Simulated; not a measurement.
# LiB2: a trial structure relaxed, part 3 of 4

Aim: relax LiB2 from this start, VNi2 type (Immm, No. 71), and see where it ends.

DFT PBE, scalar-relativistic, plane waves, PAW.

### 4 Rough relaxation on the coarse mesh (candidate A)

input.yaml reads:

```yaml
crystal:
  lattice:
    - [-0.8879151789, 1.3729962358, 4.5521978627]
    - [0.8879151789, -1.3729962358, 4.5521978627]
    - [0.8879151789, 1.3729962358, -4.5521978627]
  atoms:
    - { symbol: Li, position: [0.0, 0.0, 0.0] }
    - { symbol: B, position: [0.3009530033, 0.3009530033, 0.0] }
    - { symbol: B, position: [0.6990469967, 0.6990469967, 0.0] }
basis:
  ecutwfc: 420
kpoints:
  mp_grid: { grid: [12, 12, 12] }
hamiltonian:
  xc: pbe
scf:
  occupations: { method: gaussian, width: 0.1 }
  lower_state_search: "off"
output:
  forces: true
  stress: true
  eigenvalues: true
relax:
  adjacent_minimum: "off"
  f_tol: 0.04
  max_steps: 70
  cell: { stress_tol: 0.4 }
```

Run with:

```console
dft run input.yaml --threads 1 --pin off --max-ram 2560MiB --backend cpu --events-out ev --progress --plain --runs-dir out
```

The program printed:

```text
Warning: RAYON_NUM_THREADS=1 ignored (pool sized by the plan → 1); use --threads N
basis.fft_grid_basis auto: the FFT boxes are laid along the combinations [[1, 0, 1], [0, 1, 1], [0, 0, 1]] of the cell's own vectors, 2.746, 1.776 and 4.837 Å long. The dense box has 20×15×36 points. Along the cell's own vectors, as sized, it would have 36×36×36, 4.32 times as many. Of the 8 symmetry operations that the crystal satisfies within crystal.symmetry.tolerance (time reversal apart; of a slab, those that keep its plane) the dense box along the cell's own vectors carries 8, and the one as laid loses 6 of those. basis.fft_grid_basis: typed keeps the cell's own vectors: state it where this run's energies or levels are differenced outside the engine with another run's, or held beside a run that keeps those vectors.
Engine: dft, x86_64-unknown-linux-gnu
Pseudopotentials: kind: paw
Pseudopotential: Li, paw, valence charge 3, recommended cutoff 420 eV (normal), Li.paw
Pseudopotential: B, paw, valence charge 3, recommended cutoff 420 eV (normal), B.paw
Functional definition: PBE
  parameter kappa = 0.804
  parameter beta = 0.06672455060314922
  exchange = pbe_x(kappa = kappa, mu = beta*pi^2/3)
  correlation = pbe_c(beta = beta)
Crystal: 3 atoms, lattice volume = 22.198 Å³
Basis set: ecut = 420 eV, 425 PW (Γ), FFT grids on a1+a3, a2+a3, a3, exchange–correlation on 40×30×72 points (8 copies of the dense FFT grid, shifted against one another)
Bands: 9, of which v1, the nominal top of the filled ones, is band 5 counted from 1 (4 counted from 0)
Symmetry: 8 space group operations
Space group: Immm (ITA 71), of the structure as read, at distance tolerance 2.8e-5 Å
k-points: 280 of 1728
Non-local potential: Li, projectors of the file, l = 0: 3, l = 1: 2, l = 2: 1
Non-local potential: B, projectors of the file, l = 0: 2, l = 1: 2, l = 2: 1
PAW form: soft (Blöchl's): semilocal exchange-correlation on the pseudo side does not see the compensation charge
PAW one-centre angular grid: Li, 110 points (default); XC on 64 Gauss nodes
PAW one-centre angular grid: B, 110 points (default); XC on 64 Gauss nodes
Initial density: superposition of atomic densities (neutral atoms: chi_scale 0, normalization atom), corrected by the library's trained network
Initial wavefunctions: pseudopotential atomic-orbital guess
Functional: x = pbe(κ = 0.804, μ = 0.2195149727645171), c = pbe(β = 0.06672455060314922)
SCF iter   1: F=—  HF=-515.268721 eV  |F-HF|=—  |Δ(HF+E_count)|=         —  Δρ=1.31e-2  dr2=8.83e-2  ethr=1.77e-3  ⟨swp⟩=4.9  Hψ=15071  notcnv=0
preconditioner: auto → none  [metal: Δε(μ)=0.019 eV  Ē_g=13.101 eV  σ=0.100 eV  W_gap=0.11  n_scr=2 (ndim 8)  ℏωp=20.9 eV  f_vac=0.000  D(μ)=0.40/eV (n_scr^D=2)  sad-step TF]
SCF iter   2: F=—  HF=-515.252736 eV  |F-HF|=—  |Δ(HF+E_count)|=   1.60e-2  Δρ=7.96e-3  dr2=3.44e-2  ethr=9.81e-4  ⟨swp⟩=1.0  Hψ=4761  notcnv=0
SCF iter   3: F=—  HF=-515.242566 eV  |F-HF|=—  |Δ(HF+E_count)|=   1.02e-2  Δρ=5.14e-4  dr2=1.09e-4  ethr=3.82e-4  ⟨swp⟩=2.1  Hψ=4021  notcnv=0
SCF iter   4: F=—  HF=-515.242529 eV  |F-HF|=—  |Δ(HF+E_count)|=   3.65e-5  Δρ=7.05e-5  dr2=7.20e-7  ethr=1.21e-6  ⟨swp⟩=1.8  Hψ=3998  notcnv=0  defer=13
SCF iter   5: F=—  HF=-515.242523 eV  |F-HF|=—  |Δ(HF+E_count)|=   6.40e-6  Δρ=1.11e-5  dr2=2.22e-8  ethr=8.00e-9  ⟨swp⟩=2.2  Hψ=3654  notcnv=0  defer=60
SCF iter   6: F=-515.242523 eV  HF=-515.242523 eV  |F-HF|=3.18e-12  |Δ(HF+E_count)|=   2.96e-9  Δρ=9.93e-7  dr2=1.63e-10  ethr=2.46e-10  ⟨swp⟩=3.4  Hψ=8997  notcnv=0
SCF 1 converged in 6 iterations: F = -515.242523 eV  dr2 = 1.63e-10
relax step   1: F+E_penalty+E_count = -515.24252275 eV  Δ(F+E_penalty+E_count) = +0.000e0 eV  max|allowed force component| = 6.693e-2 eV/Å  Δτ_max = 0.0000 Å  P = +0.350 GPa  Ω = 22.198 Å³  (6 SCF iters, dr2 threshold 1.00e-7 eV, accepted)
Crystal: 3 atoms, lattice volume = 22.172 Å³
Initial density: handed on by an earlier stage of this run
Initial wavefunctions: those handed on with the density
iter 1 solved again at ethr=1.20e-6 eV; its pass at ethr=3.10e-3 eV (dr2=1.08e-4 eV) is discarded
SCF iter   1: F=—  HF=-515.243118 eV  |F-HF|=—  |Δ(HF+E_count)|=         —  Δρ=4.17e-4  dr2=1.04e-4  ethr=1.20e-6  ⟨swp⟩=2.6  Hψ=19063  notcnv=0
preconditioner: auto → none  [metal: Δε(μ)=0.029 eV  Ē_g=13.187 eV  σ=0.100 eV  W_gap=0.16  n_scr=2 (ndim 8)  ℏωp=20.9 eV  f_vac=0.000  D(μ)=0.40/eV (n_scr^D=2)]
SCF iter   2: F=—  HF=-515.243085 eV  |F-HF|=—  |Δ(HF+E_count)|=   3.27e-5  Δρ=1.40e-4  dr2=3.56e-6  ethr=1.15e-6  ⟨swp⟩=1.6  Hψ=2829  notcnv=0
iter 3 did not close the SCF: its close was put off for the readings that it lacked (scf_convergence_deferred on its scf_iter line)
SCF iter   3: F=-515.243086 eV  HF=-515.243085 eV  |F-HF|=1.85e-7  |Δ(HF+E_count)|=   6.62e-8  Δρ=4.66e-5  dr2=1.35e-7  ethr=3.96e-8  ⟨swp⟩=1.6  Hψ=2788  notcnv=0
iter 4 did not close the SCF: its close was put off for the readings that it lacked (scf_convergence_deferred on its scf_iter line)
SCF iter   4: F=-515.243086 eV  HF=-515.243086 eV  |F-HF|=2.38e-9  |Δ(HF+E_count)|=   2.04e-7  Δρ=6.18e-6  dr2=4.61e-9  ethr=1.50e-9  ⟨swp⟩=2.6  Hψ=3459  notcnv=0
iter 5 did not close the SCF: its close was put off for the readings that it lacked (scf_convergence_deferred on its scf_iter line)
SCF iter   5: F=-515.243086 eV  HF=-515.243086 eV  |F-HF|=2.26e-11  |Δ(HF+E_count)|=   4.04e-9  Δρ=3.31e-7  dr2=4.11e-11  ethr=5.12e-11  ⟨swp⟩=2.3  Hψ=3417  notcnv=0
SCF iter   6: F=-515.243086 eV  HF=-515.243086 eV  |F-HF|=0.00e0  |Δ(HF+E_count)|=  3.18e-12  Δρ=2.98e-8  dr2=1.13e-13  ethr=1.00e-12  ⟨swp⟩=1.0  Hψ=6755  notcnv=0
SCF 2 converged in 6 iterations: F = -515.243086 eV  dr2 = 1.13e-13
relax step   2: F+E_penalty+E_count = -515.24308560 eV  Δ(F+E_penalty+E_count) = -5.629e-4 eV  max|allowed force component| = 7.729e-3 eV/Å  Δτ_max = 0.0033 Å  P = +0.454 GPa  Ω = 22.172 Å³  energy of the carried Pulay correction = +3.669e-5 eV  (6 SCF iters, dr2 threshold 3.00e-7 eV, accepted)
Crystal: 3 atoms, lattice volume = 22.190 Å³
iter 1 solved again at ethr=9.56e-8 eV; its pass at ethr=3.10e-3 eV (dr2=8.60e-6 eV) is discarded
SCF iter   1: F=—  HF=-515.243246 eV  |F-HF|=—  |Δ(HF+E_count)|=         —  Δρ=2.04e-4  dr2=9.02e-6  ethr=9.56e-8  ⟨swp⟩=2.0  Hψ=18895  notcnv=0
preconditioner: auto → none  [metal: Δε(μ)=0.035 eV  Ē_g=13.180 eV  σ=0.100 eV  W_gap=0.19  n_scr=2 (ndim 8)  ℏωp=20.9 eV  f_vac=0.000  D(μ)=0.40/eV (n_scr^D=2)]
SCF iter   2: F=—  HF=-515.243238 eV  |F-HF|=—  |Δ(HF+E_count)|=   8.17e-6  Δρ=8.85e-5  dr2=1.42e-6  ethr=9.56e-8  ⟨swp⟩=1.1  Hψ=2576  notcnv=0
iter 3 did not close the SCF: its close was put off for the readings that it lacked (scf_convergence_deferred on its scf_iter line)
SCF iter   3: F=-515.243238 eV  HF=-515.243238 eV  |F-HF|=5.04e-9  |Δ(HF+E_count)|=   3.77e-7  Δρ=7.58e-6  dr2=1.22e-8  ethr=1.58e-8  ⟨swp⟩=1.4  Hψ=2861  notcnv=0
iter 4 did not close the SCF: its close was put off for the readings that it lacked (scf_convergence_deferred on its scf_iter line)
SCF iter   4: F=-515.243238 eV  HF=-515.243238 eV  |F-HF|=2.32e-10  |Δ(HF+E_count)|=   2.78e-9  Δρ=1.96e-6  dr2=3.35e-10  ethr=1.35e-10  ⟨swp⟩=2.3  Hψ=3187  notcnv=0
iter 5 did not close the SCF: its close was put off for the readings that it lacked (scf_convergence_deferred on its scf_iter line)
SCF iter   5: F=-515.243238 eV  HF=-515.243238 eV  |F-HF|=3.30e-12  |Δ(HF+E_count)|=  2.48e-10  Δρ=2.47e-7  dr2=1.14e-11  ethr=3.72e-12  ⟨swp⟩=2.4  Hψ=3342  notcnv=0
SCF iter   6: F=-515.243238 eV  HF=-515.243238 eV  |F-HF|=0.00e0  |Δ(HF+E_count)|=  1.93e-12  Δρ=1.75e-8  dr2=2.99e-14  ethr=1.00e-12  ⟨swp⟩=1.0  Hψ=6160  notcnv=0
SCF 3 converged in 6 iterations: F = -515.243238 eV  dr2 = 2.99e-14
relax step   3: F+E_penalty+E_count = -515.24323770 eV  Δ(F+E_penalty+E_count) = -1.521e-4 eV  max|allowed force component| = 3.294e-3 eV/Å  Δτ_max = 0.0003 Å  P = +0.220 GPa  Ω = 22.190 Å³  energy of the carried Pulay correction = +1.168e-5 eV  (6 SCF iters, dr2 threshold 3.00e-7 eV, accepted)
Crystal: 3 atoms, lattice volume = 22.200 Å³
iter 1 solved again at ethr=1.39e-7 eV; its pass at ethr=3.10e-3 eV (dr2=1.25e-5 eV) is discarded
SCF iter   1: F=—  HF=-515.243258 eV  |F-HF|=—  |Δ(HF+E_count)|=         —  Δρ=1.74e-4  dr2=1.30e-5  ethr=1.39e-7  ⟨swp⟩=1.8  Hψ=17900  notcnv=0
preconditioner: auto → none  [metal: Δε(μ)=0.037 eV  Ē_g=13.173 eV  σ=0.100 eV  W_gap=0.21  n_scr=2 (ndim 8)  ℏωp=20.9 eV  f_vac=0.000  D(μ)=0.39/eV (n_scr^D=2)]
SCF iter   2: F=—  HF=-515.243248 eV  |F-HF|=—  |Δ(HF+E_count)|=   9.69e-6  Δρ=6.64e-5  dr2=1.04e-6  ethr=1.39e-7  ⟨swp⟩=1.5  Hψ=2813  notcnv=0
iter 3 did not close the SCF: its close was put off for the readings that it lacked (scf_convergence_deferred on its scf_iter line)
SCF iter   3: F=-515.243248 eV  HF=-515.243248 eV  |F-HF|=8.76e-9  |Δ(HF+E_count)|=   3.40e-7  Δρ=1.28e-5  dr2=2.58e-8  ethr=1.16e-8  ⟨swp⟩=1.7  Hψ=2984  notcnv=0
iter 4 did not close the SCF: its close was put off for the readings that it lacked (scf_convergence_deferred on its scf_iter line)
SCF iter   4: F=-515.243248 eV  HF=-515.243248 eV  |F-HF|=1.22e-10  |Δ(HF+E_count)|=   4.61e-9  Δρ=1.58e-6  dr2=2.24e-10  ethr=2.87e-10  ⟨swp⟩=2.1  Hψ=3358  notcnv=0
iter 5 did not close the SCF: its close was put off for the readings that it lacked (scf_convergence_deferred on its scf_iter line)
SCF iter   5: F=-515.243248 eV  HF=-515.243248 eV  |F-HF|=1.14e-13  |Δ(HF+E_count)|=  1.62e-10  Δρ=1.47e-7  dr2=3.87e-12  ethr=2.49e-12  ⟨swp⟩=2.5  Hψ=3290  notcnv=0
SCF iter   6: F=-515.243248 eV  HF=-515.243248 eV  |F-HF|=1.14e-13  |Δ(HF+E_count)|=  1.14e-12  Δρ=8.51e-9  dr2=8.58e-15  ethr=1.00e-12  ⟨swp⟩=1.0  Hψ=6171  notcnv=0
SCF 4 converged in 6 iterations: F = -515.243248 eV  dr2 = 8.58e-15
relax step   4: F+E_penalty+E_count = -515.24324784 eV  Δ(F+E_penalty+E_count) = -1.014e-5 eV  max|allowed force component| = 4.906e-3 eV/Å  Δτ_max = 0.0005 Å  P = +0.055 GPa  Ω = 22.200 Å³  energy of the carried Pulay correction = -1.857e-6 eV  (6 SCF iters, dr2 threshold 3.00e-7 eV, accepted)
Initial wavefunctions: pseudopotential atomic-orbital guess (no wavefunctions were taken with the density)
iter 1 solved again at ethr=2.57e-8 eV; its pass at ethr=3.10e-3 eV (dr2=2.31e-6 eV) is discarded
SCF iter   1: F=—  HF=-515.243283 eV  |F-HF|=—  |Δ(HF+E_count)|=         —  Δρ=1.70e-5  dr2=3.14e-9  ethr=2.57e-8  ⟨swp⟩=3.1  Hψ=22556  notcnv=0
preconditioner: auto → none  [metal: Δε(μ)=0.037 eV  Ē_g=13.174 eV  σ=0.100 eV  W_gap=0.21  n_scr=2 (ndim 8)  ℏωp=20.9 eV  f_vac=0.000  D(μ)=0.39/eV (n_scr^D=2)]
SCF iter   2: F=—  HF=-515.243278 eV  |F-HF|=—  |Δ(HF+E_count)|=   5.16e-6  Δρ=8.57e-6  dr2=8.06e-10  ethr=3.48e-11  ⟨swp⟩=2.0  Hψ=3785  notcnv=0
iter 3 did not close the SCF: its close was put off for the readings that it lacked (scf_convergence_deferred on its scf_iter line)
SCF iter   3: F=-515.243278 eV  HF=-515.243278 eV  |F-HF|=1.65e-11  |Δ(HF+E_count)|=   4.35e-8  Δρ=3.27e-7  dr2=1.43e-11  ethr=8.95e-12  ⟨swp⟩=2.2  Hψ=3485  notcnv=0
iter 4 did not close the SCF: its close was put off for the readings that it lacked (scf_convergence_deferred on its scf_iter line)
SCF iter   4: F=-515.243278 eV  HF=-515.243278 eV  |F-HF|=4.66e-12  |Δ(HF+E_count)|=  1.64e-11  Δρ=1.31e-7  dr2=1.24e-12  ethr=1.00e-12  ⟨swp⟩=1.0  Hψ=2520  notcnv=0
iter 5 did not close the SCF: its close was put off for the readings that it lacked (scf_convergence_deferred on its scf_iter line)
SCF iter   5: F=-515.243278 eV  HF=-515.243278 eV  |F-HF|=9.09e-13  |Δ(HF+E_count)|=  3.87e-12  Δρ=5.90e-8  dr2=2.62e-13  ethr=1.00e-12  ⟨swp⟩=1.0  Hψ=2520  notcnv=0
iter 6 did not close the SCF: its close was put off for the readings that it lacked (scf_convergence_deferred on its scf_iter line)
SCF iter   6: F=-515.243278 eV  HF=-515.243278 eV  |F-HF|=2.27e-13  |Δ(HF+E_count)|=  1.14e-12  Δρ=3.33e-9  dr2=1.09e-15  ethr=1.00e-12  ⟨swp⟩=1.0  Hψ=2520  notcnv=0
SCF iter   7: F=-515.243278 eV  HF=-515.243278 eV  |F-HF|=1.14e-13  |Δ(HF+E_count)|=  1.14e-13  Δρ=3.18e-10  dr2=2.60e-17  ethr=1.00e-12  ⟨swp⟩=1.0  Hψ=6160  notcnv=0
SCF 5 converged in 7 iterations: F = -515.243278 eV  dr2 = 2.60e-17
relax step   5: F+E_penalty+E_count = -515.24327785 eV  Δ(F+E_penalty+E_count) = -3.001e-5 eV  max|allowed force component| = 4.891e-3 eV/Å  Δτ_max = 0.0000 Å  P = +0.055 GPa  Ω = 22.200 Å³  stress off target by 8.83e-2 GPa  SCF on the basis re-selected at this cell (its energy is not comparable with the rows above)  (7 SCF iters)
basis re-selected at this cell: Δ(F+E_penalty+E_count) = -3.001e-5 eV, ΔP = +0.000 GPa vs the last step (what re-selecting the basis moved, of the pressure what is left beyond the Pulay correction that the steps carried, after the strain that the cell walked since its last selection, with what the two solves' SCF thresholds leave and, on support functions, any second-order correction that the steps lacked; it is no measure of the basis error at this ecutwfc). This SCF's stress stands 8.83e-2 GPa from its target on what of the cell is left free (relax.cell.stress_tol is 4.00e-1 GPa) and its largest allowed force component is 4.89e-3 eV/Å (relax.f_tol is 4.00e-2 eV/Å): within both
SCF converged after 7 iterations
Free energy (F): -515.243278 eV
Harris-Foulkes:  -515.243278 eV  (|F-HF|=1.14e-13)
Internal energy: -515.241306 eV  (E = F + TS)
E sigma→0 (E₀):  -515.242292 eV
Entropy (-TS):   -0.001972 eV (-0.657 meV/atom)
Fermi energy:    9.284742 eV
--- Per-component energies (eV) ---
  E_band       = -59.688611
  E_kinetic    = 122.309637
  E_local      = -139.696068  (includes V_loc(G=0)·N_el)
  E_nonlocal   = -11.430682
  E_hartree    = 39.205819
  E_xc         = -75.870996
  E_vxc        = -91.364490  (∫ρ·V_xc dr)
  E_paw        = -178.115485  (= ΣΔE_a)
  E_vpaw       = -17.918653  (= ΣTr[D̂ρ^β])
  E_aug_tail   = 0.000006  (compensation charges beyond the density's cutoff)
  E_ewald      = -271.643538
  E_smearing   = -0.001972  (= −TS)
  E_closure    = 0.000000  (closes the sum)
  Σ components = -515.243278   (vs F -515.243278, Δ=0.00e0)
--- Forces (eV/Å), atoms counted from 1 ---
  atom   1  Li    -0.00000000     0.00000000    -0.00000000
  atom   2  B     -0.00000000    -0.00000000    -0.00489063
  atom   3  B      0.00000000     0.00000000     0.00489063
  max |Σ_I F_I| component: 2.78e-17 eV/Å
--- Stress (GPa, compression-positive) ---
        0.076306      -0.000000       0.000000
       -0.000000       0.000776      -0.000000
        0.000000      -0.000000       0.088296
  P = ⅓ Tr σ = 0.0551 GPa (0.551 kbar)
--- Band table (eV; the first three rows and the last of 280) ---
  k-point 0: bands = ["-38.3529", "-6.9113", "0.8830", "5.1794", "5.5437", "13.8434", "15.0152", "18.5934", "21.1777"]
  k-point 1: bands = ["-38.3020", "-6.5638", "1.2672", "5.1392", "5.4166", "14.6569", "14.6794", "18.7450", "21.0765"]
  k-point 2: bands = ["-38.1625", "-5.5238", "2.4039", "4.3540", "6.1491", "13.9408", "16.0975", "19.2253", "20.6210"]
  k-point 279: bands = ["-38.3528", "-6.9002", "0.2332", "5.4571", "7.3289", "13.6560", "14.6785", "16.6754", "19.5844"]
--- Relaxed structure (4 steps of the walk, 4 accepted, 1 SCFs on fresh bases) ---
  F+E_penalty+E_count = -515.24327785 eV   max|allowed force component| = 4.891e-3 eV/Å   (the final SCF, on the basis selected at the relaxed cell)
  cell:  # Å, volume = 22.1998 Å³
    - [-0.8901166336486904, 1.3690033869680738, 4.554458885561151]
    - [0.8901166336486904, -1.3690033869680738, 4.554458885561151]
    - [0.8901166336486904, 1.3690033869680738, -4.554458885561151]
  atoms:
    - { symbol: Li, position: [-1.984759532988989e-21, -1.9847595329889875e-21, -1.426037616883056e-36] }
    - { symbol: B, position: [0.3013299789524801, 0.3013299789524801, -6.474505523328394e-20] }
    - { symbol: B, position: [0.6986700210475202, 0.6986700210475202, -3.803710160940446e-19] }
```

Run time: 10 s. Hardware: 1 thread of Intel Xeon 6975P-C (Granite Rapids), shared host; peak memory 0.38 GiB.

The steps of the relaxation:

| step | E - E(step 1) (eV/cell) | largest force component (eV/Å) | pressure (GPa) | volume (Å³) |
| --- | --- | --- | --- | --- |
| 1 | 0.0000 | 0.0669 | 0.35 | 22.20 |
| 2 | -0.0006 | 0.0077 | 0.45 | 22.17 |
| 3 | -0.0007 | 0.0033 | 0.22 | 22.19 |
| 4 | -0.0007 | 0.0049 | 0.06 | 22.20 |
| 5 | -0.0008 | 0.0049 | 0.06 | 22.20 |

Step 1 is the start. Step 5 repeats the geometry before it on a plane-wave basis chosen anew for that cell, so its energy need not be comparable with the rows above.

Lengths and angles in the start's conventional setting:

|  | before | after | change |
| --- | --- | --- | --- |
| a (Å) | 1.776 | 1.780 | +0.2 % |
| b (Å) | 2.746 | 2.738 | -0.3 % |
| c (Å) | 9.104 | 9.109 | 0.0 % |
| volume (Å³/atom) | 7.40 | 7.40 | 0.0 % |
| shortest distance (Å) | 1.776 | 1.780 | +0.2 % |
| space group (0.01 Å) | Immm | Immm | same |

The run keeps the 8 symmetry operations of the start, so it could not have lowered the symmetry.

(Continued in part 4 of 4.)
